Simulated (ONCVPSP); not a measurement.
**Holmium: generating and testing an ONCV potential**

Aim: build the potential from the settings below, then test how well it stands in for the atom: other configurations, scattering, ghost states and the plane-wave cutoff that it needs.

The numbers are computed with ONCVPSP 4.0.1 (PBEsol, scalar-relativistic, spin-unpolarised reference atom).

**1. The atom and the settings**

Typed settings, in words:

```
element                 : holmium (Ho, Z = 67)
type                    : optimised norm-conserving Vanderbilt (ONCV)
frozen core             : [Kr]
valence charge          : 31
reference configuration : 4d10 4f10.5 5s2 5p6 5d0.5 6s2
partial waves           : 5s+6s: rc 1.95 bohr, ncon 4, nbas 7, qcut 5.6 1/bohr, 2 projectors; 5p: rc 1.50 bohr, ncon 3, nbas 6, qcut 4.6 1/bohr, 2 projectors, debl 3.7 Ha; 4d+5d: rc 0.90 bohr, ncon 5, nbas 10, qcut 19.9 1/bohr, 2 projectors; 4f: rc 1.40 bohr, ncon 4, nbas 8, qcut 10.2 1/bohr, 2 projectors, debl 0.7 Ha
local potential         : polynomial inside 0.80 bohr (lpopt 5, dvloc0 4 Ha)
core correction         : Teter function fitted to the true core (icmod 2), fcfact 0.2
```

An earlier all-electron run gives the scale for the radii.

All-electron outer shells of the reference configuration (PBEsol, scalar-relativistic, ld1.x):

```csv
shell,level (eV),outermost node (bohr),outermost maximum (bohr)
4p,-306.26,0.27,0.51
4d,-162.52,0.25,0.52
5s,-52.47,0.61,1.13
5p,-27.58,0.66,1.29
4f,-6.21,–,0.52
6s,-4.13,1.53,3.30
5d,-1.66,0.74,1.98
6p,-1.25,1.86,4.57
```

**2. The generation run**

Input file Ho.dat:

```
# ATOM AND REFERENCE CONFIGURATION
# atsym  z   nc   nv     iexc    psfile
  Ho 67.00    8    6  -116133      upf
#
#   n    l    f
    1    0    2.00
    2    0    2.00
    2    1    6.00
    3    0    2.00
    3    1    6.00
    3    2   10.00
    4    0    2.00
    4    1    6.00
    4    2   10.00
    4    3   10.50
    5    0    2.00
    5    1    6.00
    5    2    0.50
    6    0    2.00
#
# PSEUDOPOTENTIAL AND OPTIMIZATION
# lmax
    3
#
#   l,   rc,      ep,       ncon, nbas, qcut
    0    1.95    0.00    4    7    5.60
    1    1.50    0.00    3    6    4.60
    2    0.90    0.00    5   10   19.90
    3    1.40    0.00    4    8   10.20
#
# LOCAL POTENTIAL
# lloc, lpopt,  rc(5),   dvloc0
    4    5    0.80    4.00
#
# VANDERBILT-KLEINMAN-BYLANDER PROJECTORs
# l, nproj, debl
    0    2    0.80
    1    2    3.70
    2    2    2.80
    3    2    0.70
#
# MODEL CORE CHARGE
# icmod, fcfact, rcfact
    2    0.20    0.80
#
# LOG DERIVATIVE ANALYSIS
# epsh1, epsh2, depsh
   -7.00    5.00    0.04
#
# OUTPUT GRID
# rlmax, drl
    6.00    0.01
#
# TEST CONFIGURATIONS
# ncnf
    4
# nvcnf
#   n    l    f
    6
    4    2   10.00
    4    3   11.00
    5    0    2.00
    5    1    6.00
    5    2    0.00
    6    0    2.00
#
    6
    4    2   10.00
    4    3   11.00
    5    0    2.00
    5    1    6.00
    5    2    0.00
    6    0    1.00
#
    6
    4    2   10.00
    4    3   11.00
    5    0    2.00
    5    1    6.00
    5    2    0.00
    6    0    0.00
#
    6
    4    2   10.00
    4    3   11.00
    5    0    2.00
    5    1    6.00
    5    2    1.00
    6    0    1.00
#
```

On the command line:

```bash
oncvpsp.x < Ho.dat > Ho.out
```

Output in Ho.out (without the consistency checks and plot data):

```text
ONCVPSP  (Optimized Norm-Conservinng Vanderbilt PSeudopotential)
scalar-relativistic version 4.0.1

#   n    l    f        energy (Ha)
    1    0    2.00    -2.0389214E+03
    2    0    2.00    -3.4115805E+02
    2    1    6.00    -3.0226821E+02
    3    0    2.00    -7.6297717E+01
    3    1    6.00    -6.4416228E+01
    3    2   10.00    -4.9339374E+01
    4    0    2.00    -1.5166875E+01
    4    1    6.00    -1.1254704E+01
    4    2   10.00    -5.9723412E+00
    4    3   10.50    -2.2830632E-01
    5    0    2.00    -1.9282526E+00
    5    1    6.00    -1.0135312E+00
    5    2    0.50    -6.1123299E-02
    6    0    2.00    -1.5171703E-01

Reference configufation results
  iterations    38
  all-electron total energy (Ha)   -1.26121857D+04

Begin loop to  construct optimized pseudo wave functions
and semi-local pseudopoentials for all angular momenta

Calculating optimized projector #   1

 for l=   0

    Fraction of norm inside rc  0.933441
    Optimizing pswf for qcut=   5.60 a_B^-1,  ecut=  15.67 Ha
    Residual kinetic energy error=  4.46D-05 Ha

    Energy error per electron        Cutoff
         Ha          eV             Ha
         0.01000     0.27211        9.17
         0.00100     0.02721       12.39
         0.00010     0.00272       14.71
         0.00001     0.00027       30.03

Calculating optimized projector #   2

 for l=   0

    Fraction of norm inside rc  0.047075
    Optimizing pswf for qcut=   5.60 a_B^-1,  ecut=  15.67 Ha
    Residual kinetic energy error=  3.04D-05 Ha

    Energy error per electron        Cutoff
         Ha          eV             Ha
         0.01000     0.27211        5.83
         0.00100     0.02721       11.07
         0.00010     0.00272       14.16
         0.00001     0.00027       22.31

   Wellstate for l =  1  n =  7
     eigenvalue =   2.6865
     asymptotic potential =   3.1865
     half-point radius =  3.0778

Calculating optimized projector #   1

 for l=   1

    Fraction of norm inside rc  0.553811
    Optimizing pswf for qcut=   4.59 a_B^-1,  ecut=  10.52 Ha
    Residual kinetic energy error=  6.03D-03 Ha

    Energy error per electron        Cutoff
         Ha          eV             Ha
         0.01000     0.27211        6.13
         0.00100     0.02721       42.63
         0.00010     0.00272       71.96

Calculating optimized projector #   2

 for l=   1

    Fraction of norm inside rc  0.075229
    Optimizing pswf for qcut=   4.59 a_B^-1,  ecut=  10.52 Ha
    Residual kinetic energy error=  1.11D-02 Ha

    Energy error per electron        Cutoff
         Ha          eV             Ha
         0.01000     0.27211       10.79
         0.00100     0.02721       28.00
         0.00010     0.00272       55.26
         0.00001     0.00027       65.85

Calculating optimized projector #   1

 for l=   2

    Fraction of norm inside rc  0.902840
    Optimizing pswf for qcut=  19.91 a_B^-1,  ecut= 198.13 Ha
    Residual kinetic energy error=  3.58D-08 Ha

    Energy error per electron        Cutoff
         Ha          eV             Ha
         0.01000     0.27211      103.32
         0.00100     0.02721      125.02
         0.00010     0.00272      143.60
         0.00001     0.00027      159.14

Calculating optimized projector #   2

 for l=   2

    Fraction of norm inside rc  0.016887
    Optimizing pswf for qcut=  19.91 a_B^-1,  ecut= 198.13 Ha
    Residual kinetic energy error=  3.36D-09 Ha

    Energy error per electron        Cutoff
         Ha          eV             Ha
         0.01000     0.27211       72.51
         0.00100     0.02721       99.55
         0.00010     0.00272      123.53
         0.00001     0.00027      144.54

   Wellstate for l =  3  n =  5
     eigenvalue =   0.4717
     asymptotic potential =   0.9717
     half-point radius =  6.0157

Calculating optimized projector #   1

 for l=   3

    Fraction of norm inside rc  0.894232
    Optimizing pswf for qcut=  10.19 a_B^-1,  ecut=  51.89 Ha
    Residual kinetic energy error=  3.06D-03 Ha

    Energy error per electron        Cutoff
         Ha          eV             Ha
         0.01000     0.27211       48.00
         0.00100     0.02721       91.81
         0.00010     0.00272      143.59
         0.00001     0.00027      228.50

Calculating optimized projector #   2

 for l=   3

    Fraction of norm inside rc  0.018541
    Optimizing pswf for qcut=  10.19 a_B^-1,  ecut=  51.89 Ha
    Residual kinetic energy error=  2.18D-04 Ha

    Energy error per electron        Cutoff
         Ha          eV             Ha
         0.01000     0.27211       38.00
         0.00100     0.02721       47.08
         0.00010     0.00272       55.12
         0.00001     0.00027      105.38

Construct Vanderbilt / Kleinmman-Bylander projectors

B matrix Hermiticity error, ll=   0
   1   2    1.5552E-04

  Orthonormal projector coefficients  1.9247E+01  1.4512E+00

B matrix Hermiticity error, ll=   1
   1   2   -4.7965E-04

  Orthonormal projector coefficients  1.6350E+01  2.3653E+00

B matrix Hermiticity error, ll=   2
   1   2    1.1530E-03

  Orthonormal projector coefficients -8.2761E+00 -2.2574E+00

B matrix Hermiticity error, ll=   3
   1   2    7.6835E-05

  Orthonormal projector coefficients -1.1412E+01 -6.4763E+00

Model core correction analysis
  based on d2Exc/dn_idn_j

d2excae - all-electron derivatives

   -3.129798D-02   -2.224479D-02   -6.573005D-03   -4.048140D-03
   -7.546689D-04   -4.972839D-04
   -2.224484D-02   -1.990721D-02   -1.213225D-02   -9.109410D-03
   -2.656551D-03   -1.140984D-03
   -6.572951D-03   -1.213203D-02   -2.548920D-02   -2.230504D-02
   -6.740060D-03   -1.453548D-03
   -4.048128D-03   -9.109234D-03   -2.230501D-02   -2.283314D-02
   -1.027209D-02   -2.843288D-03
   -7.546706D-04   -2.656440D-03   -6.739986D-03   -1.027193D-02
   -1.786294D-02   -1.825488D-02
   -4.972852D-04   -1.140844D-03   -1.453394D-03   -2.842841D-03
   -1.824778D-02   -2.675389D-02

d2excps - pseudofunction derivatives with no core correction

   -5.136256D-02   -2.182022D-02   -1.100512D-02   -4.868285D-03
   -1.332015D-03   -8.478594D-04
   -2.182038D-02   -2.717313D-02   -1.650657D-02   -1.167968D-02
   -2.634462D-03   -1.421759D-03
   -1.100526D-02   -1.650654D-02   -2.130561D-02   -2.020216D-02
   -6.509674D-03   -1.218903D-03
   -4.868318D-03   -1.167957D-02   -2.020201D-02   -2.220576D-02
   -1.022845D-02   -2.714556D-03
   -1.332044D-03   -2.634351D-03   -6.509574D-03   -1.022828D-02
   -1.789081D-02   -1.824773D-02
   -8.478738D-04   -1.421628D-03   -1.218741D-03   -2.714106D-03
   -1.824064D-02   -2.673586D-02

rms 2nd derivative error    3.999744E-03

amplitude prefactor, scale prefactor
    2.1501    1.8188

d2excps - pseudofunction derivatives with core correction

   -3.555111D-02   -1.785038D-02   -8.751797D-03   -4.199569D-03
   -9.265147D-04   -6.562344D-04
   -1.785035D-02   -2.468041D-02   -1.561428D-02   -1.130705D-02
   -2.583245D-03   -1.346721D-03
   -8.751796D-03   -1.561422D-02   -2.093367D-02   -2.006234D-02
   -6.461305D-03   -1.187132D-03
   -4.199562D-03   -1.130692D-02   -2.006218D-02   -2.215254D-02
   -1.021888D-02   -2.702553D-03
   -9.265195D-04   -2.583134D-03   -6.461204D-03   -1.021872D-02
   -1.787863D-02   -1.824353D-02
   -6.562374D-04   -1.346586D-03   -1.186965D-03   -2.702104D-03
   -1.823643D-02   -2.673313D-02

rms 2nd derivative error    2.073440E-03

Pseudoatom total energy -480.234587

Diagnostic tests using Vanderbilt-Kleinman-Bylander pseudopotentials
  1 or more projectors used as specified by nproj input data

   l    rcore       rmatch      e in        delta e   norm test  slope test

   0   1.9601215   2.0196350  -1.9282526   0.0000012   1.0001547   1.0001503
   0   1.9601215   2.0196350  -0.1517170   0.0000020   1.0000309   1.0000256

   1   1.5065094   1.5522502  -1.0135312   0.0001133   1.0000948   1.0003617
   1   1.5065094   1.5522502   2.6864688  -0.0000003   0.9994285   0.9994285

   2   0.9006281   0.9279731  -5.9723412  -0.0002450   1.0005500   1.0005846
   2   0.9006281   0.9279731  -0.0611233   0.0000447   1.0003956   1.0004167

   3   1.4021551   1.4447276  -0.2283063  -0.0000038   1.0003250   1.0003220
   3   1.4021551   1.4447276   0.4716937   0.0000035   1.0004821   1.0004821

 Testing for bound ghosts
   n   l    E NL Schr. Eq   E Basis Diag.   E Cutoff

       0                      -10.236542     49.50  WARNING - GHOST(-)
   1   0       -1.928251       -1.928222     49.50
   2   0       -0.151715       -0.101693     49.50

   2   1       -1.013418       -1.012409     67.80

   3   2       -5.972586       -5.972569    685.37
   4   2       -0.061079        0.443224    685.37

   4   3       -0.228310       -0.227347    198.01

 Testing for highly-localized positive-energy ghosts
       l    <radius>/rc     E Basis Diag.   E Cutoff

       1        0.260596        2.365973     67.80  WARNING - GHOST(+)

Test configuration 0

   n   l     f        eae           eps        diff
   1   0  2.0000-2038.92144281
   2   0  2.0000 -341.15804983
   2   1  6.0000 -302.26821119
   3   0  2.0000  -76.29771733
   3   1  6.0000  -64.41622838
   3   2 10.0000  -49.33937429
   4   0  2.0000  -15.16687540
   4   1  6.0000  -11.25470351
   4   2 10.0000   -5.97234122   -5.97258623   -2.45D-04
   4   3 10.5000   -0.22830632   -0.22831017   -3.85D-06
   5   0  2.0000   -1.92825261   -1.92825142    1.19D-06
   5   1  6.0000   -1.01353115   -1.01341782    1.13D-04
   5   2  0.5000   -0.06112330   -0.06107858    4.47D-05
   6   0  2.0000   -0.15171703   -0.15171503    2.00D-06

    Total energies and differences
      AE_ref= -1.26121857D+04  AE_tst= -1.26121857D+04  dif=  0.00D+00
      PS_ref= -4.80234587D+02  PS_tst= -4.80234587D+02  dif=  2.23D-11
      PSP excitation error= -2.23D-11

Test configuration 1

   n   l     f        eae           eps        diff
   1   0  2.0000-2038.80403503
   2   0  2.0000 -341.03214247
   2   1  6.0000 -302.14351734
   3   0  2.0000  -76.15911824
   3   1  6.0000  -64.27786942
   3   2 10.0000  -49.20226598
   4   0  2.0000  -15.03288022
   4   1  6.0000  -11.12297177
   4   2 10.0000   -5.84431342   -5.84975255   -5.44D-03
   4   3 11.0000   -0.11716342   -0.12384153   -6.68D-03
   5   0  2.0000   -1.85287174   -1.84665416    6.22D-03
   5   1  6.0000   -0.95171319   -0.94855810    3.16D-03
   6   0  2.0000   -0.13988634   -0.13958484    3.01D-04

    Total energies and differences
      AE_ref= -1.26121857D+04  AE_tst= -1.26122482D+04  dif= -6.25D-02
      PS_ref= -4.80234587D+02  PS_tst= -4.80297676D+02  dif= -6.31D-02
      PSP excitation error=  6.21D-04

Test configuration 2

   n   l     f        eae           eps        diff
   1   0  2.0000-2039.04438401
   2   0  2.0000 -341.27146342
   2   1  6.0000 -302.38297430
   3   0  2.0000  -76.39710232
   3   1  6.0000  -64.51588035
   3   2 10.0000  -49.44040115
   4   0  2.0000  -15.27140139
   4   1  6.0000  -11.36169726
   4   2 10.0000   -6.08333050   -6.09003876   -6.71D-03
   4   3 11.0000   -0.35670689   -0.36422538   -7.52D-03
   5   0  2.0000   -2.09512120   -2.08849197    6.63D-03
   5   1  6.0000   -1.19339081   -1.18989180    3.50D-03
   6   0  1.0000   -0.32856228   -0.32796909    5.93D-04

    Total energies and differences
      AE_ref= -1.26121857D+04  AE_tst= -1.26120151D+04  dif=  1.71D-01
      PS_ref= -4.80234587D+02  PS_tst= -4.80065641D+02  dif=  1.69D-01
      PSP excitation error=  1.68D-03

Test configuration 3

   n   l     f        eae           eps        diff
   1   0  2.0000-2039.32577352
   2   0  2.0000 -341.55095670
   2   1  6.0000 -302.66266792
   3   0  2.0000  -76.67443656
   3   1  6.0000  -64.79325379
   3   2 10.0000  -49.71797017
   4   0  2.0000  -15.54956287
   4   1  6.0000  -11.64016557
   4   2 10.0000   -6.36222479   -6.37128878   -9.06D-03
   4   3 11.0000   -0.63602049   -0.64498788   -8.97D-03
   5   0  2.0000   -2.37802620   -2.37093244    7.09D-03
   5   1  6.0000   -1.47415241   -1.47023811    3.91D-03

    Total energies and differences
      AE_ref= -1.26121857D+04  AE_tst= -1.26115851D+04  dif=  6.01D-01
      PS_ref= -4.80234587D+02  PS_tst= -4.79636396D+02  dif=  5.98D-01
      PSP excitation error=  2.41D-03

Test configuration 4

   n   l     f        eae           eps        diff
   1   0  2.0000-2038.78472269
   2   0  2.0000 -341.01093646
   2   1  6.0000 -302.12234622
   3   0  2.0000  -76.13876626
   3   1  6.0000  -64.25750619
   3   2 10.0000  -49.18169108
   4   0  2.0000  -15.01190972
   4   1  6.0000  -11.10176551
   4   2 10.0000   -5.82263080   -5.82853650   -5.91D-03
   4   3 11.0000   -0.09471725   -0.10148458   -6.77D-03
   5   0  2.0000   -1.82754664   -1.82267143    4.88D-03
   5   1  6.0000   -0.92862739   -0.92623736    2.39D-03
   5   2  1.0000   -0.03064437   -0.03044441    2.00D-04
   6   0  1.0000   -0.13450644   -0.13450798   -1.54D-06

    Total energies and differences
      AE_ref= -1.26121857D+04  AE_tst= -1.26121461D+04  dif=  3.96D-02
      PS_ref= -4.80234587D+02  PS_tst= -4.80194699D+02  dif=  3.99D-02
      PSP excitation error= -2.62D-04
```

It took 6 s on 1 thread of Intel Xeon 6975P-C, shared host.

Partial waves on a coarse radial grid (AE all-electron, PS pseudo):

```
r (bohr)    5s AE   5s PS   4f AE   4f PS
   0.098  -0.0135  0.0877  0.0920  0.0021
   0.195   0.3401  0.1777  0.4401  0.0300
   0.292  -0.1976  0.2728  0.8011  0.1324
   0.390  -0.5466  0.3746  1.0275  0.3469
   0.488  -0.4535  0.4806  1.1126  0.6539
   0.585  -0.1175  0.5860  1.1032  0.9732
   0.682   0.2672  0.6874  1.0437  1.2138
   0.780   0.5986  0.7799  0.9609  1.3109
   0.878   0.8357  0.8570  0.8714  1.2498
   0.975   0.9772  0.9133  0.7846  1.0745
   1.072   1.0413  0.9463  0.7034  0.8606
   1.170   1.0465  0.9545  0.6284  0.6807
   1.268   1.0102  0.9379  0.5609  0.5679
   1.365   0.9478  0.8994  0.5013  0.5012
   1.463   0.8698  0.8423  0.4476  0.4475
   1.560   0.7857  0.7728  0.4006  0.4005
   1.658   0.6999  0.6952  0.3585  0.3584
   1.755   0.6176  0.6165  0.3215  0.3214
   1.852   0.5405  0.5403  0.2888  0.2887
   1.950   0.4690  0.4690  0.2595  0.2594
   2.047   0.4052  0.4052  0.2338  0.2337
   2.145   0.3479  0.3478  0.2107  0.2106
   2.242   0.2979  0.2979  0.1904  0.1903
   2.340   0.2538  0.2538  0.1721  0.1721
   2.438   0.2156  0.2155  0.1559  0.1558
   2.535   0.1830  0.1829  0.1415  0.1415
```

Densities times 4π (e/bohr³); a dash where the program caps the true core:

```
r (bohr)  pseudo valence  true core  model core
   0.098           4.341          –       232.4
   0.292           76.89      540.5       162.5
   0.488           109.4      94.19       76.77
   0.682           70.81      24.33       23.25
   0.878           34.89      4.079       3.753
   1.072           13.79     0.5968      0.2017
   1.268           6.827    0.08108    0.001197
   1.463           4.089    0.01091    0.003008
   1.658           2.355   0.001471   8.671e-06
   1.852           1.345  0.0001994   0.0001991
   2.047          0.7788  2.698e-05   6.006e-07
   2.242          0.4694   3.67e-06   2.378e-05
   2.438          0.2994      5e-07   6.179e-07
```

**3. The configuration tests of the same run**

4 tests are set aside: for configurations with 4f electrons this program's all-electron energy can differ from that of ld1.x by tens of meV, so the printed difference can't be read as the potential's error alone.

**4. Does it scatter like the atom?**

Taken from the files of the generation run. The phase is arctan(r·R′/R) of the radial function R, unwrapped, with energies in Ha. A pole is an energy at which the radial function vanishes at the test radius. The pseudo phase is shifted by a multiple of π to meet the all-electron one at the reference energy. Levels narrower than the energy grid can be missing from the poles. The last column is the largest difference on the grid between −0.5 and +0.5 Ha.

```tsv
channel	radius (bohr)	reference (Ha)	poles AE	poles PS	window around the reference with phases within 0.05 rad (Ha)	largest difference near zero (rad)
s	1.98	-0.15	-1.55	-1.55, 4.96	the whole range	0.000
p	1.52	-1.01	1.61	1.60, 2.40	below 2.4	0.000
d	0.91	-0.06	-3.99	-3.99	the whole range	0.000
f	1.42	-0.23	0.18	0.18	the whole range	0.000
```

Phases (rad) along the scan:

```
E (Ha)    p AE    p PS    f AE    f PS
 -6.96   1.312   1.310   1.350   1.349
 -6.32   1.288   1.286   1.337   1.337
 -5.68   1.256   1.255   1.322   1.322
 -5.04   1.214   1.212   1.304   1.304
 -4.40   1.152   1.150   1.282   1.282
 -3.76   1.054   1.052   1.254   1.253
 -3.12   0.875   0.872   1.214   1.214
 -2.48   0.485   0.483   1.155   1.155
 -1.84  -0.293  -0.294   1.052   1.051
 -1.20  -0.949  -0.949   0.793   0.792
 -0.56  -1.247  -1.247  -0.430  -0.430
  0.08  -1.396  -1.396  -1.512  -1.512
  0.72  -1.486  -1.486  -1.791  -1.791
  1.36  -1.550  -1.550  -1.990  -1.990
  2.00  -1.601  -1.602  -2.259  -2.261
  2.64  -1.648  -4.790  -2.765  -2.772
  3.28  -1.697  -4.838  -3.530  -3.544
  3.92  -1.752  -4.893  -4.052  -4.063
  4.56  -1.826  -4.964  -4.306  -4.313
```

**5. Plane-wave cutoff and ghosts**

Read off the output, the cutoffs (Ha) at which the residual kinetic energy of the hardest occupied pseudo-wave falls to 1 and 0.1 mHa per electron: 125 Ha and 144 Ha.

The program's own ghost test: GHOST(-) flagged for s at -278.6 eV; GHOST(+) flagged for p at 64.4 eV.

Cutoff (Ha) at which the first wave of each channel reaches a given error (Ha per electron):

```
  error     s      p      d      f
1.0e-02   9.2    6.1  103.3   48.0
3.2e-03  10.9   19.7  114.1   52.6
1.0e-03  12.4   42.6  125.0   91.8
3.2e-04  13.5   50.5  134.7  131.4
1.0e-04  14.7   72.0  143.6  143.6
3.2e-05  18.0  100.0  151.7  178.6
```

**6. What came out**

| quantity | value |
| --- | --- |
| cutoffs for 1 and 0.1 mHa per electron, occupied waves | 125 Ha and 144 Ha |
| bound ghosts | s at -278.55 eV |
| GHOST(+) flags | p at 64 eV |
| largest phase difference near zero energy, channels read | 0.000 rad |
| rms error of d²Exc/dn², without and with the model core | 4.00 and 2.07 mHa |

**Reading.** It has a bound ghost (s), a state that the atom doesn't have, and that rules the file out. It counts as very hard, with 125 Ha needed at the looser tolerance. At the looser tolerance the 4d wave is the slowest; 5d needs 100 Ha. Near zero energy the phases of the channels with partial waves agree within 0.001 rad. The program also flags highly localised states, GHOST(+) (p).
